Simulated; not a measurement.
# CuSn: from a guess to a relaxed structure

Aim: relax a trial structure of CuSn and see where it ends.

Computed with an electronic-structure code (DFT PBE, scalar-relativistic, plane waves, PAW, unless a step's input says otherwise).

**1. The starting structure**

Symmetry: Cmmm, No. 65, orthorhombic system. Conventional cell: a = 4.808 Å, b = 5.658 Å, c = 3.322 Å, α = 90.00°, β = 90.00°, γ = 90.00°. Cu (site symmetry mmm) has 2 Sn at 2.40 Å as nearest neighbours. Sn (site symmetry mmm) is surrounded by 2 Cu at 2.40 Å.

As a file:

```xyz
2
Lattice="2.4041 -2.8292 0.0000 2.4041 2.8292 0.0000 0.0000 0.0000 3.3219" Properties=species:S:1:pos:R:3 pbc="T T T"
Cu    0.0000    0.0000    0.0000
Sn    2.4041    0.0000    0.0000
```

A structure generator made this guess: random cell by space group and Wyckoff sites (Cmmm, No. 65). Its size is a rough estimate.

**2. Probe: one point on a coarse mesh**

File input.yaml:

```yaml
crystal:
  lattice:
    - [2.40412706, -2.82915339, 0.0]
    - [2.40412706, 2.82915339, 0.0]
    - [0.0, 0.0, 3.32194383]
  atoms:
    - { symbol: Cu, position: [0.0, 0.0, 0.0] }
    - { symbol: Sn, position: [0.5, 0.5, 0.0] }
basis:
  ecutwfc: 420
kpoints:
  mp_grid: { grid: [6, 6, 6] }
hamiltonian:
  xc: pbe
scf:
  occupations: { method: gaussian, width: 0.1 }
  lower_state_search: "off"
output:
  forces: true
  stress: true
  eigenvalues: true
```

Launch:

```bash
$ dft run input.yaml --threads 1 --pin off --max-ram 2560MiB --backend cpu --events-out ev --progress --plain --runs-dir out
```

The program printed, shortened:

```text
[...]
SCF converged after 7 iterations
Free energy (F): -12648.500189 eV
[...]
E sigma→0 (E₀):  -12648.497586 eV
Entropy (-TS):   -0.005207 eV (-2.603 meV/atom)
Fermi energy:    10.202537 eV
[...]
--- Forces (eV/Å), atoms counted from 1 ---
  atom   1  Cu     0.00000000     0.00000000     0.00000000
  atom   2  Sn     0.00000000     0.00000000     0.00000000
[...]
--- Stress (GPa, compression-positive) ---
       16.141177       0.000000       0.000000
        0.000000      -2.278098       0.000000
        0.000000       0.000000      -3.777156
  P = ⅓ Tr σ = 3.3620 GPa (33.620 kbar)
--- Band table (eV; the first three rows and the last of 52) ---
  k-point 0: bands = ["-102.4838", "-60.0592", "-59.8699", "-59.6782", "-11.2438", "-11.1650", "-11.1350", "-11.0902", "-11.0412", "0.1868", "6.8948", "7.0719", "7.2947", "7.4917", "7.7020", "10.6307", "12.0196", "13.7033", "13.9690", "16.6570", "18.2643"]
[...]
```

Wall time 1.4 s (1 thread of Intel Xeon 6975P-C (Granite Rapids), shared host); peak memory 0.39 GiB.

From the probe: pressure 3.4 GPa, largest force 0.00 eV/Å, gap on this mesh none (metal). A cheap, loose relaxation comes first.

**3. Coarse relaxation**

input.yaml: that of step 2 with these lines changed.

```diff
@@ -21 +21,6 @@
   eigenvalues: true
+relax:
+  adjacent_minimum: "off"
+  f_tol: 0.04
+  max_steps: 70
+  cell: { stress_tol: 0.4 }
```

Launch:

```bash
$ dft run input.yaml --threads 1 --pin off --max-ram 2560MiB --backend cpu --events-out ev --progress --plain --runs-dir out
```

The program printed:

```text
Warning: RAYON_NUM_THREADS=1 ignored (pool sized by the plan → 1); use --threads N
Engine: dft, x86_64-unknown-linux-gnu
Pseudopotentials: kind: paw
Pseudopotential: Cu, paw, valence charge 19, recommended cutoff 420 eV (normal), Cu.paw
Pseudopotential: Sn, paw, valence charge 14, recommended cutoff 420 eV (normal), Sn.paw
Functional definition: PBE
  parameter kappa = 0.804
  parameter beta = 0.06672455060314922
  exchange = pbe_x(kappa = kappa, mu = beta*pi^2/3)
  correlation = pbe_c(beta = beta)
Crystal: 2 atoms, lattice volume = 45.189 Å³
Basis set: ecut = 420 eV, 899 PW (Γ), exchange–correlation on 50×50×48 points (8 copies of the dense FFT grid, shifted against one another)
Bands: 21, of which v1, the nominal top of the filled ones, is band 17 counted from 1 (16 counted from 0)
Symmetry: 8 space group operations
Space group: Cmmm (ITA 65), of the structure as read, at distance tolerance 3.6e-5 Å
k-points: 52 of 216
Non-local potential: Cu, projectors of the file, l = 0: 3, l = 1: 2, l = 2: 3, l = 3: 1
Non-local potential: Sn, projectors of the file, l = 0: 2, l = 1: 2, l = 2: 2, l = 3: 2
PAW form: soft (Blöchl's): semilocal exchange-correlation on the pseudo side does not see the compensation charge
PAW one-centre angular grid: Cu, 590 points (default); XC on 64 Gauss nodes
PAW one-centre angular grid: Sn, 590 points (default); XC on 64 Gauss nodes
Initial density: superposition of atomic densities (neutral atoms: chi_scale 0, normalization atom), corrected by the library's trained network
Initial wavefunctions: pseudopotential atomic-orbital guess
Functional: x = pbe(κ = 0.804, μ = 0.2195149727645171), c = pbe(β = 0.06672455060314922)
SCF iter   1: F=—  HF=-12648.501664 eV  |F-HF|=—  |Δ(HF+E_count)|=         —  Δρ=2.82e-3  dr2=2.74e-3  ethr=1.77e-3  ⟨swp⟩=5.3  Hψ=4703  notcnv=0
preconditioner: auto → Kerker (q_TF=auto, 2.589 Å⁻¹)  [metal: Δε(μ)=0.044 eV  Ē_g=15.634 eV  σ=0.100 eV  W_gap=0.24  n_scr=16 (ndim 8)  ℏωp=27.6 eV  f_vac=0.005  D(μ)=0.99/eV (n_scr^D=6)]
SCF iter   2: F=—  HF=-12648.500429 eV  |F-HF|=—  |Δ(HF+E_count)|=   1.24e-3  Δρ=1.30e-3  dr2=9.22e-4  ethr=8.29e-6  ⟨swp⟩=2.1  Hψ=1884  notcnv=0
SCF iter   3: F=—  HF=-12648.500279 eV  |F-HF|=—  |Δ(HF+E_count)|=   1.50e-4  Δρ=9.07e-4  dr2=3.34e-4  ethr=2.79e-6  ⟨swp⟩=2.2  Hψ=1401  notcnv=0
SCF iter   4: F=—  HF=-12648.500202 eV  |F-HF|=—  |Δ(HF+E_count)|=   7.74e-5  Δρ=2.23e-4  dr2=2.32e-5  ethr=1.01e-6  ⟨swp⟩=2.0  Hψ=1388  notcnv=0
SCF iter   5: F=—  HF=-12648.500189 eV  |F-HF|=—  |Δ(HF+E_count)|=   1.24e-5  Δρ=5.84e-5  dr2=2.38e-6  ethr=7.04e-8  ⟨swp⟩=2.0  Hψ=1456  notcnv=0
SCF iter   6: F=—  HF=-12648.500189 eV  |F-HF|=—  |Δ(HF+E_count)|=   3.80e-7  Δρ=1.87e-5  dr2=1.89e-7  ethr=7.20e-9  ⟨swp⟩=2.0  Hψ=1712  notcnv=0
SCF iter   7: F=-12648.500189 eV  HF=-12648.500189 eV  |F-HF|=1.91e-8  |Δ(HF+E_count)|=   3.64e-8  Δρ=1.16e-5  dr2=6.44e-8  ethr=3.03e-10  ⟨swp⟩=6.4  Hψ=4725  notcnv=0
SCF 1 converged in 7 iterations: F = -12648.500189 eV  dr2 = 6.44e-8
relax step   1: F+E_penalty+E_count = -12648.50018903 eV  Δ(F+E_penalty+E_count) = +0.000e0 eV  max|allowed force component| = 6.311e-30 eV/Å  Δτ_max = 0.0000 Å  P = +3.362 GPa  Ω = 45.189 Å³  (7 SCF iters, dr2 threshold 1.00e-7 eV, accepted)
Crystal: 2 atoms, lattice volume = 43.811 Å³
Basis set: ecut = 420 eV, 859 PW (Γ), exchange–correlation on 50×50×48 points (8 copies of the dense FFT grid, shifted against one another)
Initial density: handed on by an earlier stage of this run
Initial wavefunctions: those handed on with the density
iter 1 solved again at ethr=5.49e-5 eV; its pass at ethr=3.10e-3 eV (dr2=1.81e-2 eV) is discarded
SCF iter   1: F=—  HF=-12648.663316 eV  |F-HF|=—  |Δ(HF+E_count)|=         —  Δρ=5.85e-3  dr2=1.81e-2  ethr=5.49e-5  ⟨swp⟩=1.1  Hψ=6859  notcnv=0
preconditioner: auto → Kerker (q_TF=auto, 2.602 Å⁻¹)  [metal: Δε(μ)=0.031 eV  Ē_g=15.651 eV  σ=0.100 eV  W_gap=0.17  n_scr=10 (ndim 8)  ℏωp=28.1 eV  f_vac=0.000  D(μ)=1.15/eV (n_scr^D=6)]
SCF iter   2: F=—  HF=-12648.660540 eV  |F-HF|=—  |Δ(HF+E_count)|=   2.78e-3  Δρ=3.37e-3  dr2=6.84e-3  ethr=5.49e-5  ⟨swp⟩=1.0  Hψ=1092  notcnv=0
SCF iter   3: F=—  HF=-12648.658959 eV  |F-HF|=—  |Δ(HF+E_count)|=   1.58e-3  Δρ=2.26e-3  dr2=1.85e-3  ethr=2.07e-5  ⟨swp⟩=2.0  Hψ=1464  notcnv=0
SCF iter   4: F=—  HF=-12648.658463 eV  |F-HF|=—  |Δ(HF+E_count)|=   4.96e-4  Δρ=4.14e-4  dr2=4.82e-5  ethr=5.62e-6  ⟨swp⟩=2.0  Hψ=1481  notcnv=0
SCF iter   5: F=—  HF=-12648.658463 eV  |F-HF|=—  |Δ(HF+E_count)|=   5.33e-7  Δρ=8.63e-5  dr2=3.84e-6  ethr=1.46e-7  ⟨swp⟩=2.0  Hψ=1694  notcnv=0
SCF iter   6: F=—  HF=-12648.658465 eV  |F-HF|=—  |Δ(HF+E_count)|=   2.11e-6  Δρ=5.06e-5  dr2=1.22e-6  ethr=1.16e-8  ⟨swp⟩=2.7  Hψ=1786  notcnv=0
SCF iter   7: F=—  HF=-12648.658465 eV  |F-HF|=—  |Δ(HF+E_count)|=   7.10e-7  Δρ=1.87e-5  dr2=1.76e-7  ethr=6.06e-10  ⟨swp⟩=3.9  Hψ=5213  notcnv=0
SCF iter   8: F=-12648.658465 eV  HF=-12648.658465 eV  |F-HF|=2.86e-9  |Δ(HF+E_count)|=   6.00e-8  Δρ=4.97e-6  dr2=1.14e-8  ethr=5.32e-10  ⟨swp⟩=4.8  Hψ=4309  notcnv=0
SCF 2 converged in 8 iterations: F = -12648.658465 eV  dr2 = 1.14e-8
relax step   2: F+E_penalty+E_count = -12648.65846545 eV  Δ(F+E_penalty+E_count) = -1.583e-1 eV  max|allowed force component| = 6.311e-30 eV/Å  Δτ_max = 0.0000 Å  P = +1.466 GPa  Ω = 43.811 Å³  energy of the carried Pulay correction = +3.169e-4 eV  (8 SCF iters, dr2 threshold 2.00e-7 eV, accepted)
Crystal: 2 atoms, lattice volume = 42.387 Å³
Basis set: ecut = 420 eV, 815 PW (Γ), exchange–correlation on 50×50×48 points (8 copies of the dense FFT grid, shifted against one another)
iter 1 solved again at ethr=7.79e-5 eV; its pass at ethr=3.10e-3 eV (dr2=2.57e-2 eV) is discarded
SCF iter   1: F=—  HF=-12648.725349 eV  |F-HF|=—  |Δ(HF+E_count)|=         —  Δρ=7.32e-3  dr2=2.57e-2  ethr=7.79e-5  ⟨swp⟩=2.0  Hψ=7002  notcnv=0
preconditioner: auto → none  [insulator: Δε(μ)=0.106 eV  Ē_g=15.786 eV  σ=0.100 eV  W_gap=0.52  n_scr=10 (ndim 8)  ℏωp=28.5 eV  f_vac=0.000  D(μ)=0.95/eV (n_scr^D=4)  ε∞_Penn≈4.3]
SCF iter   2: F=—  HF=-12648.719140 eV  |F-HF|=—  |Δ(HF+E_count)|=   6.21e-3  Δρ=2.37e-3  dr2=2.51e-3  ethr=7.79e-5  ⟨swp⟩=1.1  Hψ=1097  notcnv=0
SCF iter   3: F=—  HF=-12648.718555 eV  |F-HF|=—  |Δ(HF+E_count)|=   5.86e-4  Δρ=7.18e-4  dr2=1.22e-4  ethr=7.60e-6  ⟨swp⟩=2.1  Hψ=1583  notcnv=0
SCF iter   4: F=—  HF=-12648.718510 eV  |F-HF|=—  |Δ(HF+E_count)|=   4.45e-5  Δρ=2.31e-4  dr2=8.62e-6  ethr=3.69e-7  ⟨swp⟩=2.1  Hψ=1886  notcnv=0
iter 5 did not close the SCF: its close was put off for the readings that it lacked (scf_convergence_deferred on its scf_iter line)
SCF iter   5: F=-12648.718511 eV  HF=-12648.718511 eV  |F-HF|=1.37e-8  |Δ(HF+E_count)|=   1.26e-6  Δρ=2.49e-5  dr2=1.29e-7  ethr=2.61e-8  ⟨swp⟩=2.0  Hψ=1836  notcnv=0
SCF iter   6: F=-12648.718511 eV  HF=-12648.718511 eV  |F-HF|=3.98e-9  |Δ(HF+E_count)|=   6.82e-8  Δρ=4.52e-6  dr2=6.28e-9  ethr=3.92e-10  ⟨swp⟩=4.2  Hψ=5671  notcnv=0
SCF 3 converged in 6 iterations: F = -12648.718511 eV  dr2 = 6.28e-9
relax step   3: F+E_penalty+E_count = -12648.71851135 eV  Δ(F+E_penalty+E_count) = -6.005e-2 eV  max|allowed force component| = 1.350e-29 eV/Å  Δτ_max = 0.0000 Å  P = +1.572 GPa  Ω = 42.387 Å³  energy of the carried Pulay correction = +7.008e-4 eV  (6 SCF iters, dr2 threshold 2.00e-7 eV, accepted)
Crystal: 2 atoms, lattice volume = 43.752 Å³
iter 1 solved again at ethr=4.80e-5 eV; its pass at ethr=3.10e-3 eV (dr2=1.58e-2 eV) is discarded
SCF iter   1: F=—  HF=-12648.735328 eV  |F-HF|=—  |Δ(HF+E_count)|=         —  Δρ=7.05e-3  dr2=1.64e-2  ethr=4.80e-5  ⟨swp⟩=1.7  Hψ=6790  notcnv=0
preconditioner: auto → none  [insulator: Δε(μ)=0.123 eV  Ē_g=15.691 eV  σ=0.100 eV  W_gap=0.61  n_scr=10 (ndim 8)  ℏωp=28.1 eV  f_vac=0.000  D(μ)=0.87/eV (n_scr^D=4)  ε∞_Penn≈4.2]
SCF iter   2: F=—  HF=-12648.732364 eV  |F-HF|=—  |Δ(HF+E_count)|=   2.96e-3  Δρ=1.34e-3  dr2=5.82e-4  ethr=4.80e-5  ⟨swp⟩=2.0  Hψ=1370  notcnv=0
SCF iter   3: F=—  HF=-12648.732089 eV  |F-HF|=—  |Δ(HF+E_count)|=   2.74e-4  Δρ=7.47e-4  dr2=1.74e-4  ethr=1.76e-6  ⟨swp⟩=2.0  Hψ=1733  notcnv=0
SCF iter   4: F=—  HF=-12648.732055 eV  |F-HF|=—  |Δ(HF+E_count)|=   3.44e-5  Δρ=1.03e-4  dr2=1.58e-6  ethr=5.27e-7  ⟨swp⟩=2.5  Hψ=1523  notcnv=0
iter 5 did not close the SCF: its close was put off for the readings that it lacked (scf_convergence_deferred on its scf_iter line)
SCF iter   5: F=-12648.732057 eV  HF=-12648.732057 eV  |F-HF|=1.07e-8  |Δ(HF+E_count)|=   1.62e-6  Δρ=1.94e-5  dr2=7.94e-8  ethr=4.79e-9  ⟨swp⟩=2.1  Hψ=1939  notcnv=0
SCF iter   6: F=-12648.732057 eV  HF=-12648.732057 eV  |F-HF|=3.78e-9  |Δ(HF+E_count)|=   3.44e-8  Δρ=2.51e-6  dr2=2.78e-9  ethr=2.41e-10  ⟨swp⟩=3.5  Hψ=5009  notcnv=0
SCF 4 converged in 6 iterations: F = -12648.732057 eV  dr2 = 2.78e-9
relax step   4: F+E_penalty+E_count = -12648.73205666 eV  Δ(F+E_penalty+E_count) = -1.355e-2 eV  max|allowed force component| = 1.262e-29 eV/Å  Δτ_max = 0.0000 Å  P = -0.551 GPa  Ω = 43.752 Å³  energy of the carried Pulay correction = +1.106e-4 eV  (6 SCF iters, dr2 threshold 2.00e-7 eV, accepted)
Crystal: 2 atoms, lattice volume = 43.430 Å³
Basis set: ecut = 420 eV, 851 PW (Γ), exchange–correlation on 50×50×48 points (8 copies of the dense FFT grid, shifted against one another)
iter 1 solved again at ethr=3.19e-6 eV; its pass at ethr=3.10e-3 eV (dr2=1.05e-3 eV) is discarded
SCF iter   1: F=—  HF=-12648.733140 eV  |F-HF|=—  |Δ(HF+E_count)|=         —  Δρ=1.65e-3  dr2=9.12e-4  ethr=3.19e-6  ⟨swp⟩=2.0  Hψ=6614  notcnv=0
preconditioner: auto → none  [insulator: Δε(μ)=0.149 eV  Ē_g=15.696 eV  σ=0.100 eV  W_gap=0.70  n_scr=10 (ndim 8)  ℏωp=28.2 eV  f_vac=0.000  D(μ)=0.74/eV (n_scr^D=4)  ε∞_Penn≈4.2]
SCF iter   2: F=—  HF=-12648.732996 eV  |F-HF|=—  |Δ(HF+E_count)|=   1.44e-4  Δρ=2.05e-4  dr2=2.15e-5  ethr=2.76e-6  ⟨swp⟩=2.0  Hψ=1355  notcnv=0
SCF iter   3: F=—  HF=-12648.732971 eV  |F-HF|=—  |Δ(HF+E_count)|=   2.42e-5  Δρ=1.25e-4  dr2=6.05e-6  ethr=6.52e-8  ⟨swp⟩=2.0  Hψ=1477  notcnv=0
iter 4 did not close the SCF: its close was put off for the readings that it lacked (scf_convergence_deferred on its scf_iter line)
SCF iter   4: F=-12648.732971 eV  HF=-12648.732971 eV  |F-HF|=5.64e-8  |Δ(HF+E_count)|=   7.14e-7  Δρ=2.14e-5  dr2=6.87e-8  ethr=1.83e-8  ⟨swp⟩=2.2  Hψ=1376  notcnv=0
iter 5 did not close the SCF: its close was put off for the readings that it lacked (scf_convergence_deferred on its scf_iter line)
SCF iter   5: F=-12648.732971 eV  HF=-12648.732971 eV  |F-HF|=1.92e-8  |Δ(HF+E_count)|=   1.35e-7  Δρ=1.03e-5  dr2=2.62e-8  ethr=2.08e-10  ⟨swp⟩=2.1  Hψ=1962  notcnv=0
SCF iter   6: F=-12648.732971 eV  HF=-12648.732971 eV  |F-HF|=1.56e-10  |Δ(HF+E_count)|=   1.74e-9  Δρ=4.30e-7  dr2=6.74e-11  ethr=7.93e-11  ⟨swp⟩=3.0  Hψ=4263  notcnv=0
SCF 5 converged in 6 iterations: F = -12648.732971 eV  dr2 = 6.74e-11
relax step   5: F+E_penalty+E_count = -12648.73297078 eV  Δ(F+E_penalty+E_count) = -9.141e-4 eV  max|allowed force component| = 0.000e0 eV/Å  Δτ_max = 0.0000 Å  P = +0.072 GPa  Ω = 43.430 Å³  energy of the carried Pulay correction = +2.479e-4 eV  (6 SCF iters, dr2 threshold 2.00e-7 eV, accepted)
Initial wavefunctions: pseudopotential atomic-orbital guess (no wavefunctions were taken with the density)
iter 1 solved again at ethr=5.64e-8 eV; its pass at ethr=3.10e-3 eV (dr2=1.86e-5 eV) is discarded
SCF iter   1: F=—  HF=-12648.731141 eV  |F-HF|=—  |Δ(HF+E_count)|=         —  Δρ=1.10e-3  dr2=1.36e-5  ethr=5.64e-8  ⟨swp⟩=4.0  Hψ=7866  notcnv=0
preconditioner: auto → none  [insulator: Δε(μ)=0.149 eV  Ē_g=15.703 eV  σ=0.100 eV  W_gap=0.70  n_scr=10 (ndim 8)  ℏωp=28.2 eV  f_vac=0.000  D(μ)=0.73/eV (n_scr^D=4)  ε∞_Penn≈4.2]
SCF iter   2: F=—  HF=-12648.732446 eV  |F-HF|=—  |Δ(HF+E_count)|=   1.30e-3  Δρ=5.69e-4  dr2=7.91e-6  ethr=4.11e-8  ⟨swp⟩=2.0  Hψ=1430  notcnv=0
SCF iter   3: F=—  HF=-12648.732864 eV  |F-HF|=—  |Δ(HF+E_count)|=   4.18e-4  Δρ=1.37e-4  dr2=2.03e-6  ethr=2.40e-8  ⟨swp⟩=2.0  Hψ=1420  notcnv=0
SCF iter   4: F=—  HF=-12648.732883 eV  |F-HF|=—  |Δ(HF+E_count)|=   1.95e-5  Δρ=1.52e-5  dr2=1.20e-8  ethr=6.15e-9  ⟨swp⟩=2.3  Hψ=1773  notcnv=0
iter 5 did not close the SCF: its close was put off for the readings that it lacked (scf_convergence_deferred on its scf_iter line)
SCF iter   5: F=-12648.732884 eV  HF=-12648.732884 eV  |F-HF|=2.60e-9  |Δ(HF+E_count)|=   2.91e-7  Δρ=1.92e-6  dr2=5.33e-10  ethr=3.63e-11  ⟨swp⟩=2.2  Hψ=1603  notcnv=0
SCF iter   6: F=-12648.732884 eV  HF=-12648.732884 eV  |F-HF|=2.55e-11  |Δ(HF+E_count)|=   2.88e-9  Δρ=4.06e-7  dr2=5.45e-11  ethr=1.62e-12  ⟨swp⟩=2.9  Hψ=4022  notcnv=0
SCF 6 converged in 6 iterations: F = -12648.732884 eV  dr2 = 5.45e-11
relax step   6: F+E_penalty+E_count = -12648.73288356 eV  Δ(F+E_penalty+E_count) = +8.721e-5 eV  max|allowed force component| = 1.242e-29 eV/Å  Δτ_max = 0.0000 Å  P = +0.094 GPa  Ω = 43.430 Å³  stress off target by 2.80e-1 GPa  SCF on the basis re-selected at this cell (its energy is not comparable with the rows above)  (6 SCF iters)
basis re-selected at this cell: Δ(F+E_penalty+E_count) = +8.721e-5 eV, ΔP = +0.023 GPa vs the last step (what re-selecting the basis moved, of the pressure what is left beyond the Pulay correction that the steps carried, after the strain that the cell walked since its last selection, with what the two solves' SCF thresholds leave and, on support functions, any second-order correction that the steps lacked; it is no measure of the basis error at this ecutwfc). This SCF's stress stands 2.80e-1 GPa from its target on what of the cell is left free (relax.cell.stress_tol is 4.00e-1 GPa) and its largest allowed force component is 1.24e-29 eV/Å (relax.f_tol is 4.00e-2 eV/Å): within both
SCF converged after 6 iterations
Free energy (F): -12648.732884 eV
Harris-Foulkes:  -12648.732884 eV  (|F-HF|=2.55e-11)
Internal energy: -12648.729205 eV  (E = F + TS)
E sigma→0 (E₀):  -12648.731044 eV
Entropy (-TS):   -0.003679 eV (-1.839 meV/atom)
Fermi energy:    10.744823 eV
--- Per-component energies (eV) ---
  E_band       = -551.760435
  E_kinetic    = 486.552103
  E_local      = -6074.902399  (includes V_loc(G=0)·N_el)
  E_nonlocal   = 362.667472
  E_hartree    = 2850.251088
  E_xc         = -470.437284
  E_vxc        = -209.419054  (∫ρ·V_xc dr)
  E_paw        = -5804.658959  (= ΣΔE_a)
  E_vpaw       = -817.161681  (= ΣTr[D̂ρ^β])
  E_aug_tail   = 0.000284  (compensation charges beyond the density's cutoff)
  E_ewald      = -3998.201510
  E_smearing   = -0.003679  (= −TS)
  E_closure    = -0.000000  (closes the sum)
  Σ components = -12648.732884   (vs F -12648.732884, Δ=0.00e0)
--- Forces (eV/Å), atoms counted from 1 ---
  atom   1  Cu    -0.00000000     0.00000000     0.00000000
  atom   2  Sn    -0.00000000     0.00000000     0.00000000
  max |Σ_I F_I| component: 2.56e-29 eV/Å
--- Stress (GPa, compression-positive) ---
        0.280272       0.000000       0.000000
        0.000000       0.212940       0.000000
        0.000000       0.000000      -0.210267
  P = ⅓ Tr σ = 0.0943 GPa (0.943 kbar)
--- Band table (eV; the first three rows and the last of 52) ---
  k-point 0: bands = ["-101.7736", "-59.2404", "-59.2393", "-59.0001", "-10.6566", "-10.5020", "-10.5007", "-10.4070", "-10.4069", "0.6161", "7.5874", "7.7805", "7.8932", "8.3363", "8.3374", "11.4544", "11.4611", "13.5100", "15.9620", "16.8072", "20.1982"]
  k-point 1: bands = ["-101.7736", "-59.2403", "-59.2392", "-59.0011", "-10.5910", "-10.4996", "-10.4975", "-10.4299", "-10.4298", "1.0170", "7.6203", "7.8817", "7.9031", "8.2491", "8.2502", "11.8820", "11.8886", "12.8408", "13.8710", "17.1054", "23.2268"]
  k-point 2: bands = ["-101.7735", "-59.2401", "-59.2391", "-59.0030", "-10.4949", "-10.4910", "-10.4753", "-10.4752", "-10.4591", "2.1401", "7.6868", "7.7871", "7.9231", "8.1010", "8.1023", "9.5786", "12.8901", "12.8970", "14.8155", "18.0352", "19.9953"]
  k-point 51: bands = ["-101.7734", "-59.2404", "-59.2393", "-59.0040", "-10.5316", "-10.5183", "-10.5181", "-10.3939", "-10.3496", "5.4954", "7.7999", "7.8007", "8.1467", "8.4434", "9.4719", "9.4750", "9.5403", "9.9122", "12.6600", "13.3776", "15.7133"]
--- Relaxed structure (5 steps of the walk, 5 accepted, 1 SCFs on fresh bases) ---
  F+E_penalty+E_count = -12648.73288356 eV   max|allowed force component| = 1.242e-29 eV/Å   (the final SCF, on the basis selected at the relaxed cell)
  cell:  # Å, volume = 43.4300 Å³
    - [2.6312914983883138, -2.633246059968997, 0.0]
    - [2.6312914983883138, 2.633246059968997, 0.0]
    - [0.0, 0.0, 3.134002721345166]
  atoms:
    - { symbol: Cu, position: [0.0, 0.0, 0.0] }
    - { symbol: Sn, position: [0.5, 0.5, 0.0] }
```

It took 9.3 s on 1 thread of Intel Xeon 6975P-C (Granite Rapids), shared host; peak memory 0.41 GiB.

Relaxation path:

```
step  energy from step 1 (eV/cell)  largest force component (eV/Å)  pressure (GPa)  volume (Å³)
   1                        0.0000                          0.0000            3.36        45.19
   2                       -0.1583                          0.0000            1.47        43.81
   3                       -0.2183                          0.0000            1.57        42.39
   4                       -0.2319                          0.0000           -0.55        43.75
   5                       -0.2328                          0.0000            0.07        43.43
   6                       -0.2327                          0.0000            0.09        43.43
```

Step 1 is the start. Step 6 repeats the geometry before it on a plane-wave basis chosen anew for that cell, so its energy need not be comparable with the rows above.

Lengths and angles in the start's conventional setting:

|  | before | after | change |
| --- | --- | --- | --- |
| a (Å) | 4.808 | 5.263 | +9.4 % |
| b (Å) | 5.658 | 5.266 | -6.9 % |
| c (Å) | 3.322 | 3.134 | -5.7 % |
| volume (Å³/atom) | 22.59 | 21.71 | -3.9 % |
| shortest distance (Å) | 2.404 | 2.631 | +9.4 % |
| space group (0.01 Å) | Cmmm | P4/mmm | changed |

Forces and stress were held to the start's 8 operations: a distortion of lower symmetry was not tested.

(Part 1 of 2 ends here.)
